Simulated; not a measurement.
# CS2: the cost of one run

Method: DFT PBE, scalar-relativistic, plane waves, PAW.

4 further runs of the same task are left out: 1 that didn't finish, 3 set aside as unsound or not needed. Runs told in other sessions of the task aren't counted.

**1. The system as given**

It takes space group Fddd (No. 70, orthorhombic). The conventional cell has a = 4.759 Å, b = 9.522 Å, c = 14.855 Å, α = 90.00°, β = 90.00°, γ = 90.00°. Si (site symmetry 2) has 4 O at 1.62 to 1.63 Å in its first shell of neighbours. O (site symmetry -1) has 2 Si at 1.62 Å in its first shell of neighbours. O (site symmetry 2) has 2 Si at 1.63 Å in its first shell of neighbours.

Coordinates:

```cif
data_structure
_symmetry_space_group_name_H-M 'P 1'
_symmetry_Int_Tables_number 1
_cell_length_a 8.8225
_cell_length_b 7.7994
_cell_length_c 5.3224
_cell_angle_alpha 82.162
_cell_angle_beta 61.137
_cell_angle_gamma 36.701
_cell_volume 168.28
loop_
_atom_site_label
_atom_site_type_symbol
_atom_site_fract_x
_atom_site_fract_y
_atom_site_fract_z
_atom_site_occupancy
Si1 Si 0.56316 0.56316 0.93684 1
Si2 Si 0.31316 0.31316 0.68684 1
Si3 Si 0.68684 0.68684 0.31316 1
Si4 Si 0.93684 0.93684 0.56316 1
O1 O 0.62500 0.12500 0.62500 1
O2 O 0.62500 0.62500 0.12500 1
O3 O 0.62500 0.62500 0.62500 1
O4 O 0.12500 0.62500 0.62500 1
O5 O 0.18621 0.81379 0.18621 1
O6 O 0.81379 0.18621 0.81379 1
O7 O 0.43621 0.06379 0.43621 1
O8 O 0.06379 0.43621 0.06379 1
```

It goes back to an entry of the Materials Project, which need not be the stable form.

It is the result of an earlier relaxation at this level (volume 14.02 Å³/atom; gap on the mesh: 5.60 eV).

**2. Swap O → S, Si → C**

The start of CS2: fractional positions of relaxed SiO2, cell scaled by 1.107, a guess from tabulated radii.

**3. Quick check of gap, pressure and forces (CS2)**

input.yaml reads:

```yaml
crystal:
  lattice:
    - [0.0, 5.2693755259, 8.2207977915]
    - [2.6334461171, 0.0, 8.2207977915]
    - [2.6334461171, 5.2693755259, 0.0]
  atoms:
    - { symbol: C, position: [0.5631578757, 0.5631578757, 0.9368421243] }
    - { symbol: C, position: [0.3131578757, 0.3131578757, 0.6868421243] }
    - { symbol: C, position: [0.6868421243, 0.6868421243, 0.3131578757] }
    - { symbol: C, position: [0.9368421243, 0.9368421243, 0.5631578757] }
    - { symbol: S, position: [0.625, 0.125, 0.625] }
    - { symbol: S, position: [0.625, 0.625, 0.125] }
    - { symbol: S, position: [0.625, 0.625, 0.625] }
    - { symbol: S, position: [0.125, 0.625, 0.625] }
    - { symbol: S, position: [0.1862134379, 0.8137865621, 0.1862134379] }
    - { symbol: S, position: [0.8137865621, 0.1862134379, 0.8137865621] }
    - { symbol: S, position: [0.4362134379, 0.0637865621, 0.4362134379] }
    - { symbol: S, position: [0.0637865621, 0.4362134379, 0.0637865621] }
basis:
  ecutwfc: 420
kpoints:
  mp_grid: { grid: [4, 4, 4] }
hamiltonian:
  xc: pbe
scf:
  occupations: { method: gaussian, width: 0.1 }
output:
  forces: true
  stress: true
  eigenvalues: true
```

Run with:

```
> dft run input.yaml --threads 2 --pin off --max-ram 5120MiB --backend cpu --events-out ev --progress --plain --runs-dir out
```

**Question.** How long does this run take on 2 threads of Arm Neoverse V1, shared host, and how much memory does it need?

About 6.5 s, with a peak of 0.57 GiB.
